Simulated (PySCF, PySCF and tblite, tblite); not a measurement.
# C₇H₇FS: telling isomers apart by computed NMR

Aim: see whether computed shieldings tell isomers of C₇H₇FS apart.

Computed with tblite 0.8.0 (tight binding) and PySCF 2.14.0 (DFT, with response routines of our own); each step states its level. Atoms count from 0 throughout.

### Step 1. The starting structure

16 atoms, charge 0, multiplicity 1; geometry from: MMFF94s geometry. This is the first candidate.

Bonds of the start (Å): C0–H10 1.10, C0–H11 1.08, C0–H9 1.10, C0–S1 1.82, C2–C3 1.42, C2–C8 1.40, C3–C4 1.40, C3–H12 1.07, C4–C5 1.39, C4–H13 1.09, C5–C7 1.39, C5–F6 1.33, C7–C8 1.40, C7–H14 1.09, C8–H15 1.08, S1–C2 1.77.

### Step 2. GFN2-xTB relaxation, isomer A, conformer 1

The job: settings as JSON, then the geometry in Å.

```
{"job": {"xc": "GFN2-xTB", "basis": "xTB", "kind": "relax"}, "charge": 0, "multiplicity": 1}
C      2.849000     0.479100     0.272300
S      2.042700    -0.741900    -0.808500
C      0.343100    -0.431100    -0.418300
C     -0.235400     0.846800    -0.613300
C     -1.584900     1.052000    -0.305400
C     -2.365800    -0.001200     0.149700
F     -3.653500     0.209300     0.427600
C     -1.809900    -1.262100     0.330800
C     -0.462400    -1.485000     0.035500
H      2.502200     0.360600     1.311900
H      2.616400     1.495400    -0.067700
H      3.919900     0.334300     0.241300
H      0.354600     1.666100    -0.977600
H     -2.028800     2.031000    -0.454600
H     -2.445300    -2.069300     0.686000
H     -0.049600    -2.475000     0.179000
```

Started as:

```sh
$ OMP_NUM_THREADS=1 python ens_run.py task.json out
```

One launch serves the whole session.

Log:

```text
step      E/eV     max force
  0    -721.45244    1.278
  1    -721.49812    0.436
  2    -721.50766    0.268
  3    -721.51485    0.183
  4    -721.51713    0.113
  5    -721.51881    0.099
  6    -721.52004    0.098
  7    -721.52146    0.089
  8    -721.52216    0.062
  9    -721.52243    0.046
 10    -721.52255    0.037
 11    -721.52255    0.037
 12    -721.52262    0.033
 13    -721.52275    0.023
 14    -721.52282    0.028
 15    -721.52293    0.028
 16    -721.52301    0.028
 17    -721.52315    0.037
 18    -721.52331    0.051
 19    -721.52353    0.057
 20    -721.52382    0.053
 21    -721.52426    0.049
 22    -721.52491    0.070
 23    -721.52572    0.084
 24    -721.52648    0.082
 25    -721.52710    0.060
 26    -721.52769    0.062
 27    -721.52830    0.062
 28    -721.52883    0.073
 29    -721.52926    0.060
 30    -721.52971    0.071
 31    -721.53033    0.077
 32    -721.53108    0.079
 33    -721.53175    0.061
 34    -721.53219    0.053
 35    -721.53252    0.055
 36    -721.53291    0.067
 37    -721.53347    0.069
 38    -721.53428    0.070
 39    -721.53484    0.065
 40    -721.53570    0.090
 41    -721.53676    0.090
 42    -721.53795    0.100
 43    -721.53905    0.093
 44    -721.54018    0.100
 45    -721.54165    0.145
 46    -721.54368    0.188
 47    -721.54711    0.161
 48    -721.55325    0.151
 49    -721.55586    0.226
 50    -721.55879    0.228
 51    -721.56265    0.202
 52    -721.56564    0.114
 53    -721.56741    0.109
 54    -721.56943    0.094
 55    -721.57109    0.087
 56    -721.57271    0.075
 57    -721.57391    0.124
 58    -721.57491    0.126
 59    -721.57657    0.110
 60    -721.57823    0.069
 61    -721.57885    0.056
 62    -721.57934    0.049
 63    -721.57969    0.043
 64    -721.57991    0.029
 65    -721.58004    0.027
 66    -721.58014    0.022
 67    -721.58027    0.025
 68    -721.58038    0.024
 69    -721.58047    0.022
 70    -721.58056    0.021
 71    -721.58066    0.022
 72    -721.58079    0.026
 73    -721.58095    0.039
 74    -721.58112    0.043
 75    -721.58128    0.035
 76    -721.58144    0.032
 77    -721.58157    0.023
 78    -721.58164    0.023
 79    -721.58169    0.022
 80    -721.58175    0.021
 81    -721.58186    0.028
 82    -721.58201    0.032
 83    -721.58215    0.030
 84    -721.58224    0.026
 85    -721.58231    0.021
 86    -721.58241    0.025
 87    -721.58257    0.029
 88    -721.58277    0.031
 89    -721.58296    0.029
 90    -721.58313    0.033
 91    -721.58329    0.035
 92    -721.58351    0.043
 93    -721.58379    0.047
 94    -721.58407    0.041
 95    -721.58426    0.032
 96    -721.58436    0.031
 97    -721.58445    0.038
 98    -721.58456    0.032
 99    -721.58483    0.026
100    -721.58490    0.023
101    -721.58497    0.014
102    -721.58500    0.011
103    -721.58502    0.009
104    -721.58503    0.007
105    -721.58504    0.006
106    -721.58505    0.006
107    -721.58506    0.007
108    -721.58506    0.005
109    -721.58507    0.005
110    -721.58507    0.004
```

Gain 0.133 eV; displacement 0.57 Å root mean square.

### Step 3. Shieldings, isomer A, conformer 1: KT2/pcSseg-1 in methanol

The job: settings as JSON, then the geometry in Å.

```
{"job": {"xc": "KT2", "basis": "pcSseg-1", "solvent": "methanol", "kind": "nmr", "pop": true}, "charge": 0, "multiplicity": 1}
C      2.895598     0.648438    -0.032703
S      2.033477    -0.947338     0.043733
C      0.322129    -0.514238     0.024283
C     -0.150282     0.790102    -0.035561
C     -1.512901     1.032583    -0.046378
C     -2.389002    -0.034069     0.001405
F     -3.718239     0.205510    -0.010174
C     -1.938826    -1.342440     0.060743
C     -0.580042    -1.576559     0.072840
H      2.647837     1.247875     0.838377
H      2.644526     1.163954    -0.955028
H      3.953796     0.406338    -0.022992
H      0.525971     1.628158    -0.074485
H     -1.894447     2.040332    -0.091507
H     -2.647238    -2.154443     0.096215
H     -0.199954    -2.585258     0.119823
```

Log:

```text
coarse grid: 14656 points
cycle   1  E = -778.0641601137  dE =  1.262e+00  |g| = 6.627e-01  |ddm| = 4.093e+00
cycle   2  E = -777.9700024659  dE =  9.416e-02  |g| = 9.977e-01  |ddm| = 1.578e+00
cycle   3  E = -778.1455992100  dE = -1.756e-01  |g| = 1.538e-01  |ddm| = 1.031e+00
cycle   4  E = -778.1504429276  dE = -4.844e-03  |g| = 4.389e-02  |ddm| = 1.756e-01
cycle   5  E = -778.1508592438  dE = -4.163e-04  |g| = 1.851e-02  |ddm| = 5.748e-02
cycle   6  E = -778.1509490085  dE = -8.976e-05  |g| = 5.521e-03  |ddm| = 2.753e-02
cycle   7  E = -778.1509564100  dE = -7.402e-06  |g| = 2.031e-03  |ddm| = 8.232e-03
final grid: 139416 points
cycle   8  E = -778.2242485584  dE = -2.358e-04  |g| = 2.898e-02  |ddm| = 1.455e-01
cycle   9  E = -778.2239015447  dE =  3.470e-04  |g| = 5.247e-02  |ddm| = 7.577e-02
cycle  10  E = -778.2243917219  dE = -4.902e-04  |g| = 2.991e-03  |ddm| = 5.358e-02
cycle  11  E = -778.2243927536  dE = -1.032e-06  |g| = 1.317e-03  |ddm| = 3.673e-03
cycle  12  E = -778.2243932124  dE = -4.589e-07  |g| = 2.236e-04  |ddm| = 1.412e-03
cycle  13  E = -778.2243932235  dE = -1.107e-08  |g| = 1.038e-04  |ddm| = 3.082e-04
cycle  14  E = -778.2243932263  dE = -2.828e-09  |g| = 2.790e-05  |ddm| = 1.319e-04
cycle  15  E = -778.2243932265  dE = -1.980e-10  |g| = 9.509e-06  |ddm| = 3.988e-05
converged SCF energy = -778.2243932265

GIAO shielding tensors (ppm)
atom      isotropic    diamagn.    paramagn.     s11        s22        s33       span
  0 C      167.138     252.754     -85.616    157.634    160.375    183.404     25.770
  1 S      497.999    1060.080    -562.081    366.513    407.910    719.574    353.061
  2 C       52.812     263.477    -210.665    -24.295     32.220    150.512    174.806
  3 C       68.463     253.794    -185.330    -23.061     54.319    174.132    197.194
  4 C       73.069     255.914    -182.845     -5.524     60.449    164.283    169.808
  5 C       24.757     256.556    -231.799    -41.952     36.387     79.836    121.788
  6 F      286.744     477.612    -190.868    218.990    301.656    339.585    120.595
  7 C       74.137     256.540    -182.403     -2.956     60.699    164.669    167.625
  8 C       64.142     251.563    -187.421    -25.272     57.445    160.252    185.524
  9 H       28.979      31.059      -2.080     24.414     26.408     36.116     11.702
 10 H       28.984      31.064      -2.080     24.421     26.416     36.116     11.695
 11 H       29.076      27.340       1.736     23.859     26.368     37.002     13.143
 12 H       24.631      34.912     -10.280     19.501     24.074     30.319     10.818
 13 H       24.362      30.021      -5.659     20.729     25.338     27.019      6.290
 14 H       24.435      28.680      -4.245     20.874     25.792     26.639      5.764
 15 H       24.282      31.817      -7.535     19.718     24.142     28.987      9.269
```

Run time: 60 s. Hardware: 1 thread of Intel Xeon at 2.70GHz, shared host; peak memory 0.78 GiB.

Key values: HOMO -5.16 eV, LUMO -1.43 eV; dipole 2.69 D.

### Step 4. Single-point energy, isomer A, conformer 1: B3LYP/def2-SVP in methanol

Changed since step 3:

```diff
@@ -1,2 +1,2 @@
-{"job": {"xc": "KT2", "basis": "pcSseg-1", "solvent": "methanol", "kind": "nmr", "pop": true}, "charge": 0, "multiplicity": 1}
+{"job": {"xc": "B3LYP", "basis": "def2-SVP", "solvent": "methanol", "kind": "sp"}, "charge": 0, "multiplicity": 1}
 C      2.895598     0.648438    -0.032703
```

Log:

```text
coarse grid: 14656 points
cycle   1  E = -768.4495924260  dE =  1.350e+00  |g| = 5.295e-01  |ddm| = 5.132e+00
cycle   2  E = -768.4235880819  dE =  2.600e-02  |g| = 6.708e-01  |ddm| = 1.228e+00
cycle   3  E = -768.5059371781  dE = -8.235e-02  |g| = 8.345e-02  |ddm| = 6.572e-01
cycle   4  E = -768.5073763647  dE = -1.439e-03  |g| = 3.116e-02  |ddm| = 1.114e-01
cycle   5  E = -768.5075962287  dE = -2.199e-04  |g| = 1.151e-02  |ddm| = 4.181e-02
cycle   6  E = -768.5076308007  dE = -3.457e-05  |g| = 2.944e-03  |ddm| = 1.660e-02
cycle   7  E = -768.5076329649  dE = -2.164e-06  |g| = 8.585e-04  |ddm| = 4.343e-03
final grid: 139416 points
cycle   8  E = -768.6100028839  dE = -4.376e-05  |g| = 6.921e-03  |ddm| = 7.152e-02
cycle   9  E = -768.6099939171  dE =  8.967e-06  |g| = 9.644e-03  |ddm| = 1.681e-02
cycle  10  E = -768.6100142750  dE = -2.036e-05  |g| = 7.943e-04  |ddm| = 1.010e-02
cycle  11  E = -768.6100143939  dE = -1.189e-07  |g| = 1.693e-04  |ddm| = 1.007e-03
cycle  12  E = -768.6100143993  dE = -5.339e-09  |g| = 7.731e-05  |ddm| = 2.843e-04
cycle  13  E = -768.6100144008  dE = -1.551e-09  |g| = 2.513e-05  |ddm| = 1.171e-04
cycle  14  E = -768.6100144010  dE = -1.555e-10  |g| = 7.002e-06  |ddm| = 3.448e-05
converged SCF energy = -768.6100144010
```

It took 26 s on 1 thread of Intel Xeon at 2.70GHz, shared host; peak memory 0.67 GiB.

In short: HOMO -5.74 eV, LUMO -0.54 eV; dipole 2.57 D.

### Step 5. The ensemble, isomer A: properties at KT2/pcSseg-1 in methanol

The job: settings as JSON, then the geometry in Å.

```
{"job": {"study": "conf", "smiles": "CSc1ccc(F)cc1", "search": {"seed": 442, "n_embed": 60, "ff_keep": 14, "window": 2.5, "nmax": 4, "temps": [250, 298.15, 350], "t_ref": 298.15, "order": 0.001}, "level": {"nmr": {"xc": "KT2", "basis": "pcSseg-1", "solvent": "methanol"}, "sp": {"xc": "B3LYP", "basis": "def2-SVP", "solvent": "methanol"}}, "kind": "conf"}, "charge": 0, "multiplicity": 1}
C      2.895598     0.648438    -0.032703
S      2.033477    -0.947338     0.043733
C      0.322129    -0.514238     0.024283
C     -0.150282     0.790102    -0.035561
C     -1.512901     1.032583    -0.046378
C     -2.389002    -0.034069     0.001405
F     -3.718239     0.205510    -0.010174
C     -1.938826    -1.342440     0.060743
C     -0.580042    -1.576559     0.072840
H      2.647837     1.247875     0.838377
H      2.644526     1.163954    -0.955028
H      3.953796     0.406338    -0.022992
H      0.525971     1.628158    -0.074485
H     -1.894447     2.040332    -0.091507
H     -2.647238    -2.154443     0.096215
H     -0.199954    -2.585258     0.119823
```

Log:

```text
conformer  sym    E(xTB)   E(DFT)   G(298.15 K)  weight  dipole/D
    1     Cs      0.000    0.000    0.000   1.0000    2.565

mean shielding (ppm) by class
class atoms           250 K   298.15 K      350 K
  0 C  0            167.138    167.138    167.138
  1 S  1            497.999    497.999    497.999
  2 C  2             52.812     52.812     52.812
  3 C  3,8           66.303     66.303     66.303
  4 C  4,7           73.603     73.603     73.603
  5 C  5             24.757     24.757     24.757
  6 F  6            286.744    286.744    286.744
  7 H  9,10,11       29.013     29.013     29.013
  8 H  12,15         24.457     24.457     24.457
  9 H  13,14         24.398     24.398     24.398
```

The search (ETKDG, MMFF94s, GFN2-xTB) embedded 60 structures, kept 1 distinct ones after the force field and 1 after xTB; 1 was carried on (window 2.5 kcal/mol at the search's own energies). Energies: B3LYP/def2-SVP in methanol with D3(BJ).

The conformers at 298 K:

| no. | group | mirror pair | ΔE xTB | ΔE DFT | ΔG | weight (%) | μ (D) | C0–S1–C2–C3 (°) | A, B, C (GHz) |
| --- | --- | --- | --- | --- | --- | --- | --- | --- | --- |
| 1 | Cs | no | 0.00 | 0.00 | 0.00 | 100.0 | 2.56 | 0 | 4.16, 0.75, 0.64 |

Energies in kcal/mol. ΔG holds xTB vibrations and rotation, symmetry numbers and mirror pairs.

Shifts against references run at the same level (13C TMS 186.5, 1H TMS 31.60 ppm of shielding), by class of atoms, at 298 K:

```
       atoms                              environment    average
          C5         aromatic carbon bearing fluorine      161.7
          C2           aromatic carbon bearing sulfur      133.6
      C3, C8                              aromatic CH      120.1
      C4, C7                              aromatic CH      112.8
          C0                methyl carbon bonded to S       19.3
    H13, H14               hydrogen on an aromatic CH       7.20
    H12, H15               hydrogen on an aromatic CH       7.14
H9, H10, H11  hydrogen on a methyl carbon bonded to S       2.58
          S1                           sulfide sulfur    498 (σ)
          F6                            aryl fluorine  286.7 (σ)
```

Effective distances for nuclear Overhauser effects, ⟨r⁻⁶⟩^(−1/6) over all pairs of two classes (Å): H12···H13 2.77; H9···H12 2.79.

[end of part 1 of 4]
